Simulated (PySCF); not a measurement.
# How the numerical set-up moves the result for Co⁺ (triplet), part 3 of 4

PySCF 2.14.0; each run moves one setting of the base script, with the edits that it forces.

### 4 Jorge-dzp (X2C off)

Run 2 changes basis set: x2c-tzvpall → jorge-dzp; spin-free X2C: on → off.

input.py reads:

```python
from pyscf import gto, scf, mcscf

mol = gto.M(
    atom='Co 0 0 0',
    basis='jorge-dzp',
    charge=1,
    spin=2,
    verbose=4,
)
mf = scf.ROHF(mol)
mf = mf.density_fit(auxbasis='def2-universal-jkfit')
mf.level_shift = 0.3
mf = mf.newton()
mf.kernel()
mc = mcscf.CASSCF(mf, 4, 4)
mc.kernel()
mc.analyze()
mf.dip_moment()
print('orbital energies (hartree):', mf.mo_energy[..., max(0, mol.nelec[1]-3):mol.nelec[0]+3].round(4))
```

Started as:

```bash
OMP_NUM_THREADS=1 python input.py
```

The log of the run:

```text
[... 13 set-up lines left out, the same as in an earlier log ...]
number of shells = 17
number of NR pGTOs = 83
number of NR cGTOs = 43
basis = jorge-dzp
[... 2 set-up lines left out, the same as in an earlier log ...]
******** <class 'pyscf.soscf.newton_ah.SecondOrderDFROHF'> ********
method = SecondOrderDFROHF
[... 12 set-up lines left out, the same as in an earlier log ...]
******** <class 'pyscf.df.df_jk.DFROHF'> Newton solver flags ********
[... 20 set-up lines left out, the same as in an earlier log ...]
WARN: HOMO 0.231737399793818 >= LUMO 0.231737399793529
[... 1 set-up line left out, the same as in an earlier log ...]
Initial guess E= -1378.32194978299  |g|= 4.61897
macro= 0  E= -1380.6556376046  delta_E= -2.33369  |g|= 1.32292  3 KF 16 JK
macro= 1  E= -1380.79305899855  delta_E= -0.137421  |g|= 0.20277  3 KF 19 JK
macro= 2  E= -1380.9120907753  delta_E= -0.119032  |g|= 0.0947681  3 KF 19 JK
macro= 3  E= -1380.92223899934  delta_E= -0.0101482  |g|= 0.0705822  3 KF 19 JK
macro= 4  E= -1380.96646902995  delta_E= -0.04423  |g|= 0.159118  3 KF 19 JK
macro= 5  E= -1380.99358533056  delta_E= -0.0271163  |g|= 0.0751731  3 KF 15 JK
macro= 6  E= -1380.99867770564  delta_E= -0.00509238  |g|= 0.00274312  4 KF 15 JK
macro= 7  E= -1380.99867778801  delta_E= -8.23704e-08  |g|= 6.22524e-05  2 KF 10 JK
macro= 8  E= -1380.99867778801  delta_E= 1.13687e-12  |g|= 1.21991e-05  1 KF 2 JK
Canonicalize SCF orbitals
macro X = 9  E=-1380.99867778801  |g|= 1.21991e-05  total 26 KF 144 JK
converged SCF energy = -1380.99867778801

******** <class 'pyscf.mcscf.df.DFCASSCF'> ********
CAS (3e+1e, 4o), ncore = 11, nvir = 28
max_cycle_macro = 50
max_cycle_micro = 4
conv_tol = 1e-07
conv_tol_grad = None
orbital rotation max_stepsize = 0.02
orbital rotation threshold for CI restart = 0.01
augmented hessian ah_max_cycle = 30
augmented hessian ah_conv_tol = 1e-12
augmented hessian ah_linear dependence = 1e-14
augmented hessian ah_level shift = 1e-08
augmented hessian ah_start_tol = 2.5
augmented hessian ah_start_cycle = 3
augmented hessian ah_grad_trust_region = 3
kf_trust_region = 3
kf_interval = 4
ci_response_space = 4
ci_grad_trust_region = 3
with_dep4 0
natorb = False
canonicalization = True
sorting_mo_energy = False
ao2mo_level = 2
internal_rotation = False
******** <class 'pyscf.fci.direct_spin1.FCISolver'> ********
max. cycles = 50
conv_tol = 1e-08
davidson only = False
linear dependence = 1e-12
level shift = 0.001
max iter space = 12
nroots = 1
pspace_size = 400
spin = None
DFCASCI/DFCASSCF: density fitting for JK matrix and 2e integral transformation
CASCI E = -1380.99875304281  S^2 = 2.0000000
Set conv_tol_grad to 0.000316228
macro iter   1 ( 21 JK    4 micro), CASSCF E = -1380.99916856595  dE = -4.15523145e-04  S^2 = 2.0000000
               |grad[o]|=0.000451  |grad[c]|=0.00298  |ddm|=0.00404  |maxRot[o]|=0.313
macro iter   2 ( 21 JK    4 micro), CASSCF E = -1380.99947250987  dE = -3.03943921e-04  S^2 = 2.0000000
               |grad[o]|=0.00161  |grad[c]|=0.00159  |ddm|=0.0048  |maxRot[o]|=0.313
macro iter   3 ( 17 JK    3 micro), CASSCF E = -1380.99947773118  dE = -5.22130949e-06  S^2 = 2.0000000
               |grad[o]|=0.000828  |grad[c]|=0.000263  |ddm|=0.000892  |maxRot[o]|=0.0486
macro iter   4 (  6 JK    1 micro), CASSCF E = -1380.99947775429  dE = -2.31109425e-08  S^2 = 2.0000000
               |grad[o]|=0.00013  |grad[c]|=5.37e-05  |ddm|=9.71e-05  |maxRot[o]|=0.00272
1-step CASSCF converged in   4 macro ( 65 JK  12 micro) steps
CASSCF canonicalization
Density matrix diagonal elements [1.99848780e+00 1.00001095e+00 1.49889459e-03 1.00000235e+00]
CASSCF energy = -1380.99947775429
CASCI E = -1380.99947775429  E(CI) = -8.02681527430582  S^2 = 2.0000000
Natural occ [1.99849677e+00 1.00000439e+00 1.00000000e+00 1.49883833e-03]
Natural orbital (expansion on meta-Lowdin AOs) in CAS space

WARN: Weak orthogonality for localized orbitals 1.923899116611707e-06

               #1        #2        #3        #4
0 Co 1s         -0.00000   0.00000  -0.00000  -0.00108
0 Co 2s          0.00001  -0.00000  -0.00000   0.00374
0 Co 3s         -0.00014  -0.00000  -0.00000   0.01810
0 Co 4s          0.00007  -0.00038   0.00000   0.72495
0 Co 5s          0.00000  -0.00005   0.00000   0.34342
0 Co 6s          0.00000  -0.00005   0.00000   0.35986
0 Co 7s          0.00000  -0.00004   0.00000   0.33034
0 Co 8s         -0.00000   0.00002  -0.00000  -0.09394
0 Co 2px         0.00000  -0.00000  -0.00000   0.00000
0 Co 2py        -0.00000   0.00000  -0.00000  -0.00000
0 Co 2pz         0.00001  -0.00000   0.00000   0.00000
0 Co 3px        -0.00024   0.00000  -0.00000   0.00001
0 Co 3py         0.00012  -0.00000  -0.00000  -0.00001
0 Co 3pz        -0.00037   0.00000  -0.00000   0.00000
0 Co 4px        -0.00000   0.00000   0.00000  -0.00063
0 Co 4py         0.00000  -0.00000   0.00000   0.00040
0 Co 4pz        -0.00000   0.00000   0.00000  -0.00026
0 Co 5px        -0.00000   0.00000   0.00000  -0.00047
0 Co 5py         0.00000  -0.00000   0.00000   0.00031
0 Co 5pz        -0.00000   0.00000   0.00000  -0.00019
0 Co 6px        -0.00000  -0.00000  -0.00000   0.00010
0 Co 6py        -0.00000   0.00000  -0.00000  -0.00006
0 Co 6pz        -0.00000  -0.00000  -0.00000   0.00004
0 Co 7px         0.00000   0.00000  -0.00000  -0.00008
0 Co 7py        -0.00000  -0.00000  -0.00000   0.00005
0 Co 7pz         0.00000  -0.00000   0.00000  -0.00003
0 Co 3dxy       -0.08438   0.83545   0.17952   0.00077
0 Co 3dyz       -0.62379  -0.13992   0.75347  -0.00038
0 Co 3dz^2      -0.20039   0.48225  -0.24257  -0.00369
0 Co 3dxz        0.73107   0.14810   0.57862  -0.00125
0 Co 3dx2-y2     0.17026  -0.16691   0.07948  -0.00029
0 Co 4dxy       -0.00105  -0.00778  -0.00168  -0.27249
0 Co 4dyz       -0.00779   0.00130  -0.00703   0.06697
0 Co 4dz^2      -0.00251  -0.00453   0.00226   0.15204
0 Co 4dxz        0.00913  -0.00139  -0.00540   0.05242
0 Co 4dx2-y2     0.00213   0.00155  -0.00074   0.06410
0 Co 4f-3        0.00000   0.00000   0.00000   0.00000
0 Co 4f-2       -0.00000  -0.00000   0.00000   0.00002
0 Co 4f-1        0.00000  -0.00000  -0.00000   0.00005
0 Co 4f+0        0.00000  -0.00000   0.00000   0.00003
0 Co 4f+1        0.00000   0.00000  -0.00000  -0.00006
0 Co 4f+2        0.00000  -0.00000   0.00000  -0.00002
0 Co 4f+3        0.00000   0.00000   0.00000  -0.00000
<mo_coeff-mcscf|mo_coeff-hf>  1      1        1.00000000
<mo_coeff-mcscf|mo_coeff-hf>  2      2        1.00000000
<mo_coeff-mcscf|mo_coeff-hf>  3      3       -0.61269660
<mo_coeff-mcscf|mo_coeff-hf>  3      5        0.73950681
<mo_coeff-mcscf|mo_coeff-hf>  4      4        0.82982923
<mo_coeff-mcscf|mo_coeff-hf>  4      5        0.50663716
<mo_coeff-mcscf|mo_coeff-hf>  5      3        0.75491763
<mo_coeff-mcscf|mo_coeff-hf>  5      4       -0.48337450
<mo_coeff-mcscf|mo_coeff-hf>  5      5        0.44322507
<mo_coeff-mcscf|mo_coeff-hf>  6      6        0.99999999
<mo_coeff-mcscf|mo_coeff-hf>  7      7        0.96534076
<mo_coeff-mcscf|mo_coeff-hf>  8      8        0.95542507
<mo_coeff-mcscf|mo_coeff-hf>  9      9        0.98847430
<mo_coeff-mcscf|mo_coeff-hf>  10     10       0.88001601
<mo_coeff-mcscf|mo_coeff-hf>  10     11      -0.47487432
<mo_coeff-mcscf|mo_coeff-hf>  11     10       0.47426544
<mo_coeff-mcscf|mo_coeff-hf>  11     11       0.87774666
<mo_coeff-mcscf|mo_coeff-hf>  12     12       0.99764955
<mo_coeff-mcscf|mo_coeff-hf>  13     13       0.99999992
<mo_coeff-mcscf|mo_coeff-hf>  14     14       0.70923798
<mo_coeff-mcscf|mo_coeff-hf>  14     19       0.62126879
<mo_coeff-mcscf|mo_coeff-hf>  15     15       0.99999798
<mo_coeff-mcscf|mo_coeff-hf>  16     16       0.91201629
<mo_coeff-mcscf|mo_coeff-hf>  16     17       0.41005033
<mo_coeff-mcscf|mo_coeff-hf>  17     16      -0.41015133
<mo_coeff-mcscf|mo_coeff-hf>  17     17       0.91185570
<mo_coeff-mcscf|mo_coeff-hf>  18     18       0.99981095
<mo_coeff-mcscf|mo_coeff-hf>  19     14      -0.69476147
<mo_coeff-mcscf|mo_coeff-hf>  19     19       0.69525329
<mo_coeff-mcscf|mo_coeff-hf>  20     21       0.84204877
<mo_coeff-mcscf|mo_coeff-hf>  21     20       0.96544040
<mo_coeff-mcscf|mo_coeff-hf>  22     22       0.99451495
<mo_coeff-mcscf|mo_coeff-hf>  23     23       0.92574696
<mo_coeff-mcscf|mo_coeff-hf>  24     24       0.99350733
<mo_coeff-mcscf|mo_coeff-hf>  25     26       0.97228138
<mo_coeff-mcscf|mo_coeff-hf>  26     25       0.97650585
<mo_coeff-mcscf|mo_coeff-hf>  27     27       0.99487746
<mo_coeff-mcscf|mo_coeff-hf>  28     28       0.99999343
<mo_coeff-mcscf|mo_coeff-hf>  29     29       0.99275929
<mo_coeff-mcscf|mo_coeff-hf>  30     31       0.98726820
<mo_coeff-mcscf|mo_coeff-hf>  31     30       0.98008644
<mo_coeff-mcscf|mo_coeff-hf>  32     32       0.82397840
<mo_coeff-mcscf|mo_coeff-hf>  32     33       0.56250805
<mo_coeff-mcscf|mo_coeff-hf>  33     32      -0.56425086
<mo_coeff-mcscf|mo_coeff-hf>  33     33       0.80366681
<mo_coeff-mcscf|mo_coeff-hf>  34     34       0.97961094
<mo_coeff-mcscf|mo_coeff-hf>  35     35       0.99885671
<mo_coeff-mcscf|mo_coeff-hf>  36     36      -0.52032658
<mo_coeff-mcscf|mo_coeff-hf>  36     37       0.83207238
<mo_coeff-mcscf|mo_coeff-hf>  37     38       0.98107353
<mo_coeff-mcscf|mo_coeff-hf>  38     36       0.85011220
<mo_coeff-mcscf|mo_coeff-hf>  38     37       0.52605164
<mo_coeff-mcscf|mo_coeff-hf>  39     39      -0.54455094
<mo_coeff-mcscf|mo_coeff-hf>  39     40       0.79418074
<mo_coeff-mcscf|mo_coeff-hf>  40     41       0.96040741
<mo_coeff-mcscf|mo_coeff-hf>  41     39       0.83363250
<mo_coeff-mcscf|mo_coeff-hf>  41     40       0.54788729
<mo_coeff-mcscf|mo_coeff-hf>  42     42       0.99999981
<mo_coeff-mcscf|mo_coeff-hf>  43     43       1.00000000
** Largest CI components **
  [alpha occ-orbitals] [beta occ-orbitals]            CI coefficient
  [0 1 3]              [0]                            -0.999619592830

WARN: Weak orthogonality for localized orbitals 1.923899116611707e-06

 ** Mulliken pop on meta-lowdin orthogonal AOs  **
 ** Mulliken pop  **
pop of  0 Co 1s           1.99945
pop of  0 Co 2s           1.99945
pop of  0 Co 3s           1.99847
pop of  0 Co 4s           0.00099
pop of  0 Co 5s           0.00038
pop of  0 Co 6s           0.00106
pop of  0 Co 7s           0.00079
pop of  0 Co 8s           0.00074
pop of  0 Co 2px          1.99992
pop of  0 Co 2py          1.99992
pop of  0 Co 2pz          1.99992
pop of  0 Co 3px          1.99945
pop of  0 Co 3py          1.99945
pop of  0 Co 3pz          1.99945
pop of  0 Co 4px          0.00019
pop of  0 Co 4py          0.00019
pop of  0 Co 4pz          0.00019
pop of  0 Co 5px          0.00032
pop of  0 Co 5py          0.00032
pop of  0 Co 5pz          0.00032
pop of  0 Co 6px          0.00001
pop of  0 Co 6py          0.00001
pop of  0 Co 6pz          0.00001
pop of  0 Co 7px          0.00005
pop of  0 Co 7py          0.00005
pop of  0 Co 7pz          0.00005
pop of  0 Co 3dxy         1.26959
pop of  0 Co 3dyz         1.41188
pop of  0 Co 3dz^2        1.70828
pop of  0 Co 3dxz         1.64220
pop of  0 Co 3dx2-y2      1.96550
pop of  0 Co 4dxy         0.00025
pop of  0 Co 4dyz         0.00019
pop of  0 Co 4dz^2        0.00026
pop of  0 Co 4dxz         0.00023
pop of  0 Co 4dx2-y2      0.00028
pop of  0 Co 4f-3         0.00003
pop of  0 Co 4f-2         0.00005
pop of  0 Co 4f-1         0.00004
pop of  0 Co 4f+0         0.00001
pop of  0 Co 4f+1         0.00003
pop of  0 Co 4f+2         0.00000
pop of  0 Co 4f+3         0.00002
 ** Mulliken atomic charges  **
charge of    0Co =      1.00000
Mulliken spin population analysis on meta-Lowdin AOs:

WARN: Weak orthogonality for localized orbitals 1.923899116611707e-06

 ** Mulliken pop on meta-lowdin orthogonal AOs  **
 ** Mulliken pop  **
pop of  0 Co 1s           0.00000
pop of  0 Co 2s           0.00000
pop of  0 Co 3s           0.00000
pop of  0 Co 4s           0.00000
pop of  0 Co 5s           0.00000
pop of  0 Co 6s           0.00000
pop of  0 Co 7s           0.00000
pop of  0 Co 8s           0.00000
pop of  0 Co 2px          0.00000
pop of  0 Co 2py         -0.00000
pop of  0 Co 2pz          0.00000
pop of  0 Co 3px          0.00000
pop of  0 Co 3py          0.00000
pop of  0 Co 3pz          0.00000
pop of  0 Co 4px          0.00000
pop of  0 Co 4py          0.00000
pop of  0 Co 4pz          0.00000
pop of  0 Co 5px          0.00000
pop of  0 Co 5py          0.00000
pop of  0 Co 5pz          0.00000
pop of  0 Co 6px          0.00000
pop of  0 Co 6py          0.00000
pop of  0 Co 6pz          0.00000
pop of  0 Co 7px          0.00000
pop of  0 Co 7py          0.00000
pop of  0 Co 7pz          0.00000
pop of  0 Co 3dxy         0.73020
pop of  0 Co 3dyz         0.58730
pop of  0 Co 3dz^2        0.29141
pop of  0 Co 3dxz         0.35674
pop of  0 Co 3dx2-y2      0.03417
pop of  0 Co 4dxy         0.00006
pop of  0 Co 4dyz         0.00005
pop of  0 Co 4dz^2        0.00003
pop of  0 Co 4dxz         0.00003
pop of  0 Co 4dx2-y2      0.00000
pop of  0 Co 4f-3         0.00000
pop of  0 Co 4f-2         0.00000
pop of  0 Co 4f-1         0.00000
pop of  0 Co 4f+0         0.00000
pop of  0 Co 4f+1         0.00000
pop of  0 Co 4f+2         0.00000
pop of  0 Co 4f+3         0.00000
 ** Mulliken atomic charges  **
charge of    0Co =     25.00000
spop of 0 Co 1s         0.00000
spop of 0 Co 2s         0.00000
spop of 0 Co 3s         0.00000
spop of 0 Co 4s         0.00000
spop of 0 Co 5s         0.00000
spop of 0 Co 6s         0.00000
spop of 0 Co 7s         0.00000
spop of 0 Co 8s         0.00000
spop of 0 Co 2px        0.00000
spop of 0 Co 2py       -0.00000
spop of 0 Co 2pz        0.00000
spop of 0 Co 3px        0.00000
spop of 0 Co 3py        0.00000
spop of 0 Co 3pz        0.00000
spop of 0 Co 4px        0.00000
spop of 0 Co 4py        0.00000
spop of 0 Co 4pz        0.00000
spop of 0 Co 5px        0.00000
spop of 0 Co 5py        0.00000
spop of 0 Co 5pz        0.00000
spop of 0 Co 6px        0.00000
spop of 0 Co 6py        0.00000
spop of 0 Co 6pz        0.00000
spop of 0 Co 7px        0.00000
spop of 0 Co 7py        0.00000
spop of 0 Co 7pz        0.00000
spop of 0 Co 3dxy       0.73020
spop of 0 Co 3dyz       0.58730
spop of 0 Co 3dz^2      0.29141
spop of 0 Co 3dxz       0.35674
spop of 0 Co 3dx2-y2    0.03417
spop of 0 Co 4dxy       0.00006
spop of 0 Co 4dyz       0.00005
spop of 0 Co 4dz^2      0.00003
spop of 0 Co 4dxz       0.00003
spop of 0 Co 4dx2-y2    0.00000
spop of 0 Co 4f-3       0.00000
spop of 0 Co 4f-2       0.00000
spop of 0 Co 4f-1       0.00000
spop of 0 Co 4f+0       0.00000
spop of 0 Co 4f+1       0.00000
spop of 0 Co 4f+2       0.00000
spop of 0 Co 4f+3       0.00000
Mulliken atomic spins:
spin of  0Co =      2.00000

WARN: System has nonzero charge 1; the dipole moment is origin-dependent.
Location of origin: [0. 0. 0.]

Dipole moment(X, Y, Z, Debye): -0.00000, -0.00000,  0.00000
orbital energies (hartree): [-0.6872 -0.6872 -0.6872 -0.2743 -0.1987 -0.2743  0.0499  0.0499]
```

Run time: 8.8 s. Hardware: 1 thread of Arm Neoverse N1, shared host.

This run: E(SCF) = -1380.998678 Eh, 9 macro-iterations, E(CAS) − E(SCF) = -0.00080 Eh.

Natural occupations of the active orbitals: 2.00, 1.00, 1.00, 0.00. All lie within 0.1 of a whole number.

(Part 3 of 4 ends here.)
